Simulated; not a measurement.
**Calcium, bcc: r²SCAN0 at the r²SCAN geometry**

Aim: see what exact exchange does to the levels, and what it costs. Spin polarisation is left out. The geometry was relaxed under r²SCAN beforehand and is kept. Exact exchange is dear, so the k-mesh is coarse, and r²SCAN is run on the same mesh for comparison.

Method: DFT, plane waves (500 eV) with PBE-made PAW files, scalar-relativistic; functionals as named at each step.

## Step 1: The system as given

It takes space group Im-3m (No. 229, cubic). Conventional cell: a = 4.422 Å, b = 4.422 Å, c = 4.422 Å, α = 90.00°, β = 90.00°, γ = 90.00°. Ca (site symmetry m-3m) has 8 Ca at 3.83 Å as nearest neighbours.

Structure file:

```cif
data_structure
_symmetry_space_group_name_H-M 'Im-3m'
_symmetry_Int_Tables_number 229
_cell_length_a 4.4222
_cell_length_b 4.4222
_cell_length_c 4.4222
_cell_angle_alpha 90.000
_cell_angle_beta 90.000
_cell_angle_gamma 90.000
_cell_volume 86.48
loop_
_atom_site_label
_atom_site_type_symbol
_atom_site_symmetry_multiplicity
_atom_site_Wyckoff_symbol
_atom_site_fract_x
_atom_site_fract_y
_atom_site_fract_z
_atom_site_occupancy
Ca1 Ca 2 a 0.00000 0.00000 0.00000 1
```

## Step 2: r²SCAN, coarse mesh

The run with r²SCAN.

input.yaml

```yaml
crystal:
  lattice:
    - [-2.2111127511, 2.2111127511, 2.2111127511]
    - [2.2111127511, -2.2111127511, 2.2111127511]
    - [2.2111127511, 2.2111127511, -2.2111127511]
  atoms:
    - { symbol: Ca, position: [0.0, 0.0, 0.0] }
hamiltonian:
  xc: r2scan
  pseudopotentials:
    kind: paw
    paw:
      Ca: "pseudopotentials/Ca.paw"
basis:
  ecutwfc: 500
  fft_grid_basis: typed
kpoints:
  mp_grid: { grid: [5, 5, 5], shift: [0, 0, 0] }
magnetization:
  spin_polarized: false
scf:
  occupations: { method: fermi_dirac, width: 0.1 }
```

On the command line:

```
dft run input.yaml --threads 4 --pin off --max-ram 8192MiB --backend cpu --events-out ev --progress --plain --runs-dir out
```

The log of the run:

```text
Warning: RAYON_NUM_THREADS=4 ignored (pool sized by the plan → 4); use --threads N
Engine: dft, aarch64-unknown-linux-gnu
Pseudopotentials: kind: paw
Pseudopotential: Ca, paw, valence charge 10, recommended cutoff 500 eV (meta_gga), <dir>
Functional definition: r2SCAN
  parameter k0 = 0.174
  parameter k1 = 0.065
  parameter a1 = 4.9479
  exchange = r2scan_x(k0 = k0, k1 = k1, a1 = a1)
  correlation = r2scan_c
Crystal: 1 atoms, lattice volume = 43.241 Å³
Basis set: ecut = 500 eV, 1061 PW (Γ), exchange–correlation on 120×120×120 points (64 copies of the dense FFT grid, shifted against one another)
Bands: 9, of which v1, the nominal top of the filled ones, is band 5 counted from 1 (4 counted from 0)
Symmetry: 48 space group operations
Space group: Im-3m (ITA 229), of the structure as read, at distance tolerance 3.5e-5 Å
k-points: 10 of 125
Non-local potential: Ca, projectors of the file, l = 0: 3, l = 1: 2, l = 2: 2
PAW form: soft (Blöchl's): semilocal exchange-correlation on the pseudo side does not see the compensation charge
PAW frozen core: Ca, regenerated for the run's functional (the file was generated under x = pbe(κ = 0.804, μ = 0.2195149727645171), c = pbe(β = 0.06672455060314922))
PAW one-centre angular grid: Ca, 302 points (default); XC on 160 Gauss nodes
Initial density: superposition of atomic densities (neutral atoms: chi_scale 0, normalization atom), corrected by the library's trained network
Initial wavefunctions: pseudopotential atomic-orbital guess
Functional: x = r2scan, c = r2scan; τ floored in thin density (d = 2e-4 eV/Å³)
SCF iter   1: F=—  HF=-1821.650029 eV  |F-HF|=—  |Δ(HF+E_count)|=         —  Δρ=4.36e-3  dr2=7.34e-3  dr2_τ=1.11e-3  ethr=1.77e-3  ⟨swp⟩=5.5  Hψ=701  notcnv=0
preconditioner: auto → Kerker (q_TF=auto, 2.138 Å⁻¹)  [metal: Δε(μ)=0.077 eV  Ē_g=4.014 eV  σ=0.100 eV  W_gap=0.19  n_scr=12 (ndim 8)  ℏωp=8.0 eV  f_vac=0.000  D(μ)=1.56/eV (n_scr^D=12)]
SCF iter   2: F=—  HF=-1821.667798 eV  |F-HF|=—  |Δ(HF+E_count)|=   1.78e-2  Δρ=2.22e-3  dr2=2.41e-3  dr2_τ=5.92e-5  ethr=7.34e-5  ⟨swp⟩=2.9  Hψ=250  notcnv=0
SCF iter   3: F=—  HF=-1821.667494 eV  |F-HF|=—  |Δ(HF+E_count)|=   3.04e-4  Δρ=5.35e-4  dr2=2.25e-4  dr2_τ=1.10e-5  ethr=2.41e-5  ⟨swp⟩=2.8  Hψ=172  notcnv=0
SCF iter   4: F=—  HF=-1821.667520 eV  |F-HF|=—  |Δ(HF+E_count)|=   2.53e-5  Δρ=1.39e-4  dr2=5.44e-6  dr2_τ=1.35e-6  ethr=2.25e-6  ⟨swp⟩=2.1  Hψ=135  notcnv=0
SCF iter   5: F=—  HF=-1821.667524 eV  |F-HF|=—  |Δ(HF+E_count)|=   4.74e-6  Δρ=2.20e-5  dr2=1.18e-7  dr2_τ=4.20e-8  ethr=5.44e-8  ⟨swp⟩=2.0  Hψ=141  notcnv=0
SCF iter   6: F=-1821.667525 eV  HF=-1821.667525 eV  |F-HF|=6.99e-9  |Δ(HF+E_count)|=   4.75e-7  Δρ=4.02e-6  dr2=6.62e-9  dr2_τ=7.20e-10  ethr=1.00e-9  ⟨swp⟩=2.0  Hψ=180  notcnv=0
SCF 1 converged in 6 iterations: F = -1821.667525 eV  dr2 = 6.62e-9
SCF converged after 6 iterations
Free energy (F): -1821.667525 eV
Harris-Foulkes:  -1821.667525 eV  (|F-HF|=6.99e-9)
Internal energy: -1821.617949 eV  (E = F + TS)
E sigma→0 (E₀):  -1821.642737 eV
Entropy (-TS):   -0.049575 eV (-49.575 meV/atom)
Fermi energy:    4.770285 eV
--- Per-component energies (eV) ---
  E_band       = -185.768893
  E_kinetic    = 274.978923
  E_local      = -853.930728  (includes V_loc(G=0)·N_el)
  E_nonlocal   = 63.149912
  E_hartree    = 285.364787
  E_xc         = -134.786025
  E_vxc        = -191.133090  (∫ρ·V_xc dr)
  E_paw        = -863.670764  (= ΣΔE_a)
  E_vpaw       = -61.150586  (= ΣTr[D̂ρ^β])
  E_aug_tail   = -0.000004  (compensation charges beyond the density's cutoff)
  E_vtau       = 11.588046  (kinetic-family band-sum trace: ∫τ·v_τ [+ j·A + Jᵃ·Aᵃ] dr)
  E_ewald      = -592.503384
  E_core_change = -0.220665  (= ΣΔE_core)
  E_smearing   = -0.049575  (= −TS)
  E_closure    = 0.000000  (closes the sum)
  Σ components = -1821.667525   (vs F -1821.667525, Δ=0.00e0)
```

It took 0.44 s on 4 threads of Arm Neoverse V1, shared host; peak memory 0.32 GiB.

## Step 3: r²SCAN0, coarse mesh

The run with r²SCAN0.

Changes to input.yaml since step 2:

```diff
@@ -8,3 +8,3 @@
 hamiltonian:
-  xc: r2scan
+  xc: r2scan0
   pseudopotentials:
```

On the command line:

```
dft run input.yaml --threads 4 --pin off --max-ram 8192MiB --backend cpu --events-out ev --progress --plain --runs-dir out
```

The log of the run:

```text
Warning: RAYON_NUM_THREADS=4 ignored (pool sized by the plan → 4); use --threads N
Engine: dft, aarch64-unknown-linux-gnu
Pseudopotentials: kind: paw
Pseudopotential: Ca, paw, valence charge 10, recommended cutoff 500 eV (meta_gga), <dir>
Functional definition: r2SCAN0
  parameter a = 0.25
  parameter k0 = 0.174
  parameter k1 = 0.065
  parameter a1 = 4.9479
  exchange = (1 - a)*r2scan_x(k0 = k0, k1 = k1, a1 = a1) + a*exact_x
  correlation = r2scan_c
Crystal: 1 atoms, lattice volume = 43.241 Å³
Basis set: ecut = 500 eV, 1061 PW (Γ), exchange–correlation on 120×120×120 points (64 copies of the dense FFT grid, shifted against one another)
Bands: 9, of which v1, the nominal top of the filled ones, is band 5 counted from 1 (4 counted from 0)
Symmetry: 48 space group operations
Space group: Im-3m (ITA 229), of the structure as read, at distance tolerance 3.5e-5 Å
k-points: 10 of 125
Non-local potential: Ca, projectors of the file, l = 0: 3, l = 1: 2, l = 2: 2
PAW form: soft (Blöchl's): semilocal exchange-correlation on the pseudo side does not see the compensation charge
PAW frozen core: Ca, regenerated for the run's functional, and the local potential with it (the file was generated under x = pbe(κ = 0.804, μ = 0.2195149727645171), c = pbe(β = 0.06672455060314922))
PAW one-centre angular grid: Ca, 302 points (default); XC on 160 Gauss nodes
Initial density: superposition of atomic densities (neutral atoms: chi_scale 0, normalization atom), corrected by the library's trained network
Initial wavefunctions: pseudopotential atomic-orbital guess
Functional: x = r2scan, c = r2scan; τ floored in thin density (d = 2e-4 eV/Å³), warm-up for x = 0.75 r2scan + 0.25 exact, c = r2scan; τ floored in thin density (d = 2e-4 eV/Å³)
SCF iter   1: F=—  HF=-1821.650560 eV  |F-HF|=—  |Δ(HF+E_count)|=         —  Δρ=4.33e-3  dr2=7.33e-3  dr2_τ=1.10e-3  ethr=1.77e-3  ⟨swp⟩=11.1  Hψ=567  notcnv=0
preconditioner: auto → Kerker (q_TF=auto, 2.138 Å⁻¹)  [metal: Δε(μ)=0.077 eV  Ē_g=4.016 eV  σ=0.100 eV  W_gap=0.19  n_scr=12 (ndim 8)  ℏωp=8.0 eV  f_vac=0.000  D(μ)=1.56/eV (n_scr^D=12)]
SCF iter   2: F=—  HF=-1821.668258 eV  |F-HF|=—  |Δ(HF+E_count)|=   1.77e-2  Δρ=2.35e-3  dr2=2.73e-3  dr2_τ=5.39e-5  ethr=7.33e-5  ⟨swp⟩=3.4  Hψ=263  notcnv=0
iter 3 solved again at ethr=1.53e-6 eV; its pass at ethr=2.73e-5 eV (dr2=1.53e-4 eV) is discarded
SCF iter   3: F=—  HF=-1821.667875 eV  |F-HF|=—  |Δ(HF+E_count)|=   3.84e-4  Δρ=5.01e-4  dr2=1.51e-4  dr2_τ=1.19e-5  ethr=1.53e-6  ⟨swp⟩=2.4  Hψ=410  notcnv=0
SCF iter   4: F=—  HF=-1821.667915 eV  |F-HF|=—  |Δ(HF+E_count)|=   4.01e-5  Δρ=1.39e-4  dr2=1.46e-5  dr2_τ=5.92e-7  ethr=1.51e-6  ⟨swp⟩=2.8  Hψ=157  notcnv=0
SCF iter   5: F=—  HF=-1821.667920 eV  |F-HF|=—  |Δ(HF+E_count)|=   5.14e-6  Δρ=1.74e-5  dr2=6.37e-8  dr2_τ=3.66e-8  ethr=1.46e-7  ⟨swp⟩=2.0  Hψ=343  notcnv=0
SCF iter   6: F=—  HF=-1821.667920 eV  |F-HF|=—  |Δ(HF+E_count)|=   2.28e-7  Δρ=6.28e-6  dr2=1.33e-8  dr2_τ=1.90e-9  ethr=6.37e-10  ⟨swp⟩=4.5  Hψ=232  notcnv=0
SCF iter   7: F=—  HF=-1821.667920 eV  |F-HF|=—  |Δ(HF+E_count)|=   1.87e-8  Δρ=1.26e-6  dr2=1.23e-9  dr2_τ=5.80e-11  ethr=1.33e-10  ⟨swp⟩=3.0  Hψ=164  notcnv=0
SCF iter   8: F=-1821.667920 eV  HF=-1821.667920 eV  |F-HF|=3.02e-11  |Δ(HF+E_count)|=  3.87e-10  Δρ=3.46e-7  dr2=3.67e-11  dr2_τ=8.23e-12  ethr=1.23e-11  ⟨swp⟩=3.9  Hψ=206  notcnv=0
SCF 1 converged in 8 iterations: F = -1821.667920 eV  dr2 = 3.67e-11
Initial density: handed on by an earlier stage of this run
Initial wavefunctions: those handed on with the density
Functional: x = 0.75 r2scan + 0.25 exact, c = r2scan; τ floored in thin density (d = 2e-4 eV/Å³)
Frozen-core exchange: fock
iter 1 solved again at ethr=9.45e-6 eV; its pass at ethr=1.00e-1 eV (dr2=9.45e-4 eV) is discarded
SCF iter   1: F=—  HF=-1821.413037 eV  |F-HF|=—  |Δ(HF+E_count)|=         —  Δρ=2.46e-3  dr2=6.57e-3  dr2_τ=1.46e-4  ethr=9.45e-6  ⟨swp⟩=6.2  Hψ=531  notcnv=0
eigensolver tolerance schedule calibrated: the retry pair's looser diagonalisation under-reported the residual by θ = 0.63 (0.16/decade); ethr = c·dr2/N_el runs at the constant in force after the calibration composes with the one it found (an armed cap, an earlier calibration), c = 4.0e-2
preconditioner: auto → Kerker (q_TF=auto, 2.138 Å⁻¹)  [metal: Δε(μ)=0.414 eV  Ē_g=5.500 eV  σ=0.100 eV  W_gap=0.49  n_scr=12 (ndim 8)  ℏωp=8.0 eV  f_vac=0.000  D(μ)=1.25/eV (n_scr^D=12)]
SCF iter   2: F=—  HF=-1821.412213 eV  |F-HF|=—  |Δ(HF+E_count)|=   8.24e-4  Δρ=1.50e-3  dr2=4.96e-3  dr2_τ=3.88e-5  ethr=9.45e-6  ⟨swp⟩=2.9  Hψ=163  notcnv=0
SCF iter   3: F=—  HF=-1821.411709 eV  |F-HF|=—  |Δ(HF+E_count)|=   5.04e-4  Δρ=2.55e-4  dr2=3.71e-3  dr2_τ=4.83e-6  ethr=4.31e-6  ⟨swp⟩=3.4  Hψ=258  notcnv=0
SCF iter   4: F=—  HF=-1821.411698 eV  |F-HF|=—  |Δ(HF+E_count)|=   1.04e-5  Δρ=5.70e-5  dr2=1.71e-6  dr2_τ=7.33e-8  ethr=1.43e-7  ⟨swp⟩=3.4  Hψ=178  notcnv=0
SCF iter   5: F=-1821.411698 eV  HF=-1821.411698 eV  |F-HF|=1.29e-8  |Δ(HF+E_count)|=   6.41e-7  Δρ=8.52e-6  dr2=3.15e-8  dr2_τ=2.02e-9  ethr=6.91e-9  ⟨swp⟩=4.2  Hψ=273  notcnv=0
SCF 2 converged in 5 iterations: F = -1821.411698 eV  dr2 = 3.15e-8
hybrid outer 1: dexx = +6.928e-3 eV, tail = 7.66e-3 eV
Frozen-core exchange: fock
SCF iter   1: F=—  HF=-1821.422126 eV  |F-HF|=—  |Δ(HF+E_count)|=         —  Δρ=4.38e-4  dr2=1.96e-3  dr2_τ=2.40e-6  ethr=3.83e-4  ⟨swp⟩=3.2  Hψ=206  notcnv=0
preconditioner: auto → Kerker (q_TF=auto, 2.138 Å⁻¹)  [metal: Δε(μ)=0.211 eV  Ē_g=5.288 eV  σ=0.100 eV  W_gap=0.43  n_scr=12 (ndim 8)  ℏωp=8.0 eV  f_vac=0.000  D(μ)=1.10/eV (n_scr^D=12)]
SCF iter   2: F=-1821.426189 eV  HF=-1821.426208 eV  |F-HF|=1.87e-5  |Δ(HF+E_count)|=   4.08e-3  Δρ=2.98e-4  dr2=1.36e-4  dr2_τ=9.29e-7  ethr=1.10e-6  ⟨swp⟩=4.2  Hψ=221  notcnv=0
preconditioner: auto → none  [insulator: Δε(μ)=0.397 eV  Ē_g=5.297 eV  σ=0.100 eV  W_gap=0.56  n_scr=12 (ndim 8)  ℏωp=8.0 eV  f_vac=0.000  D(μ)=1.01/eV (n_scr^D=12)]
SCF 3 stopped early in 2 iterations: F = -1821.426189 eV  dr2 = 1.36e-4
hybrid outer 2: dexx = +5.220e-3 eV, tail = 4.32e-2 eV, Δε = 2.80e-1 eV (about 4.90e-2 eV left of the loop's levels)
Frozen-core exchange: fock
SCF iter   1: F=—  HF=-1821.426625 eV  |F-HF|=—  |Δ(HF+E_count)|=         —  Δρ=1.83e-4  dr2=9.68e-6  dr2_τ=9.46e-7  ethr=1.38e-5  ⟨swp⟩=3.9  Hψ=215  notcnv=0
preconditioner: auto → none  [insulator: Δε(μ)=0.467 eV  Ē_g=5.299 eV  σ=0.100 eV  W_gap=0.58  n_scr=12 (ndim 8)  ℏωp=8.0 eV  f_vac=0.000  D(μ)=1.00/eV (n_scr^D=12)]
SCF iter   2: F=—  HF=-1821.426626 eV  |F-HF|=—  |Δ(HF+E_count)|=   1.03e-6  Δρ=1.04e-4  dr2=4.23e-6  dr2_τ=4.01e-7  ethr=6.91e-8  ⟨swp⟩=3.0  Hψ=156  notcnv=0
iter 3 solved again at ethr=5.16e-10 eV; its pass at ethr=1.47e-8 eV (dr2=5.16e-8 eV) is discarded
SCF iter   3: F=—  HF=-1821.426626 eV  |F-HF|=—  |Δ(HF+E_count)|=   1.97e-7  Δρ=9.36e-6  dr2=2.79e-6  dr2_τ=5.04e-9  ethr=5.16e-10  ⟨swp⟩=4.0  Hψ=419  notcnv=0
eigensolver tolerance schedule calibrated: the retry pair's looser diagonalisation under-reported the residual by θ = 0.17 (0.12/decade); ethr = c·dr2/N_el runs at the constant in force after the calibration composes with the one it found (an armed cap, an earlier calibration), c = 7.3e-2
SCF iter   4: F=—  HF=-1821.426658 eV  |F-HF|=—  |Δ(HF+E_count)|=   3.18e-5  Δρ=1.50e-5  dr2=1.65e-7  dr2_τ=9.99e-9  ethr=4.51e-10  ⟨swp⟩=4.5  Hψ=294  notcnv=0
SCF iter   5: F=—  HF=-1821.426658 eV  |F-HF|=—  |Δ(HF+E_count)|=   1.17e-8  Δρ=4.06e-6  dr2=1.18e-7  dr2_τ=1.02e-9  ethr=3.93e-10  ⟨swp⟩=3.0  Hψ=156  notcnv=0
SCF iter   6: F=-1821.426658 eV  HF=-1821.426658 eV  |F-HF|=4.27e-9  |Δ(HF+E_count)|=   6.98e-7  Δρ=3.65e-6  dr2=8.60e-9  dr2_τ=2.54e-10  ethr=6.87e-11  ⟨swp⟩=4.5  Hψ=277  notcnv=0
SCF 4 converged in 6 iterations: F = -1821.426658 eV  dr2 = 8.60e-9
hybrid outer 3: dexx = +1.813e-5 eV, tail = 4.97e-4 eV, Δε = 5.93e-2 eV (about 1.13e-3 eV left of the loop's levels)
Frozen-core exchange: fock
SCF iter   1: F=—  HF=-1821.426658 eV  |F-HF|=—  |Δ(HF+E_count)|=         —  Δρ=3.33e-6  dr2=9.26e-9  dr2_τ=1.95e-10  ethr=1.00e-8  ⟨swp⟩=4.2  Hψ=215  notcnv=0
preconditioner: auto → none  [insulator: Δε(μ)=0.478 eV  Ē_g=5.299 eV  σ=0.100 eV  W_gap=0.59  n_scr=12 (ndim 8)  ℏωp=8.0 eV  f_vac=0.000  D(μ)=1.00/eV (n_scr^D=12)]
SCF iter   2: F=-1821.426658 eV  HF=-1821.426658 eV  |F-HF|=1.30e-9  |Δ(HF+E_count)|=   4.17e-9  Δρ=1.33e-6  dr2=1.55e-9  dr2_τ=1.22e-10  ethr=9.23e-11  ⟨swp⟩=2.6  Hψ=149  notcnv=0
SCF 5 converged in 2 iterations: F = -1821.426658 eV  dr2 = 1.55e-9
hybrid outer 4: dexx = +2.871e-10 eV, tail = 3.56e-9 eV, Δε = 2.06e-4 eV (about 2.26e-4 eV left of the loop's levels)
hybrid SCF converged: 4 outer / 15 inner (+8 warm-up), last move |dexx| = 2.87e-10 eV, tail = 3.56e-9 eV
Stability not checked: this state was not tested for a lower state beside it, because the functional holds exact exchange (a hybrid, or Hartree-Fock), whose exchange loop this test does not read (fock_operator; see scf.lower_state_search)
Free energy (F): -1821.426658 eV
Frozen-core exchange: fock
Harris-Foulkes:  -1821.426658 eV  (|F-HF|=1.30e-9)
Internal energy: -1821.396604 eV  (E = F + TS)
E sigma→0 (E₀):  -1821.411631 eV
Entropy (-TS):   -0.030054 eV (-30.054 meV/atom)
Fermi energy:    4.766159 eV
--- Per-component energies (eV) ---
  E_band       = -206.999328
  E_kinetic    = 274.618390
  E_local      = -851.951790  (includes V_loc(G=0)·N_el)
  E_nonlocal   = 62.950315
  E_hartree    = 284.070512
  E_xc         = -103.745994
  E_vxc        = -144.348979  (∫ρ·V_xc dr)
  E_exx        = -31.802427  (= α·E_x^exact, valence–valence)
  E_paw        = -862.740249  (= ΣΔE_a)
  E_vpaw       = -60.336791  (= ΣTr[D̂ρ^β])
  E_aug_tail   = -0.000004  (compensation charges beyond the density's cutoff)
  E_vtau       = 7.532191  (kinetic-family band-sum trace: ∫τ·v_τ [+ j·A + Jᵃ·Aᵃ] dr)
  E_ewald      = -592.503384
  E_core_change = -0.291974  (= ΣΔE_core)
  E_smearing   = -0.030054  (= −TS)
  E_closure    = -0.000000  (closes the sum)
  Σ components = -1821.426658   (vs F -1821.426658, Δ=0.00e0)
--- Band table (eV; the first three rows and the last of 10) ---
  k-point 0: bands = ["-42.4481", "-21.2710", "-21.2710", "-21.2710", "-0.5563", "8.6584", "8.6584"]
  k-point 1: bands = ["-42.4432", "-21.3209", "-21.2867", "-21.2708", "0.2961", "7.9956", "8.1853"]
  k-point 2: bands = ["-42.4353", "-21.3989", "-21.3129", "-21.2713", "2.5522", "5.8752", "7.5695"]
  k-point 9: bands = ["-42.4257", "-21.3685", "-21.3596", "-21.3596", "5.2050", "6.1173", "8.9190"]
  guard bands above this table: 2 of the run's 9 bands. The solve was not asked for them (output.publish_guard_bands: true or output.eigenvalues: true publishes all)
```

It took 4.6 s on 4 threads of Arm Neoverse V1, shared host; peak memory 0.79 GiB.

## Step 4: Side by side

```
functional               gap on the mesh  Fermi energy (eV)  SCF cycles  exchange loops  CPU time
    r²SCAN  none (levels filled in part)              4.770           6               -     1.2 s
   r²SCAN0  none (levels filled in part)              4.766          23               4      15 s
```

## Step 5: Summary of results

| quantity | value |
| --- | --- |
| r²SCAN: gap | none (levels filled in part) |
| r²SCAN0: gap | none (levels filled in part) |
| r²SCAN0: SCF cycles, exchange loops | 23, 4 |
| r²SCAN0: CPU time over that of r²SCAN | 13 |
| r²SCAN0: relative to fcc | +30 meV/atom |

What this shows: Neither r²SCAN nor r²SCAN0 shows a clean gap on this mesh. r²SCAN0 cost 13 times the CPU time of r²SCAN. The exchange operator of r²SCAN0 was renewed in 4 outer loops. To compare with dense-mesh energies, the change of r²SCAN from this mesh and smearing to its dense run (-16.6 meV/atom, from a run not shown) is added. Under r²SCAN0 it lies 30 meV/atom above fcc (computed apart in the same way); on such meshes a few tens of meV are uncertain for metals. Absolute energies differ from functional to functional, by eV per atom at times, and say nothing by themselves.
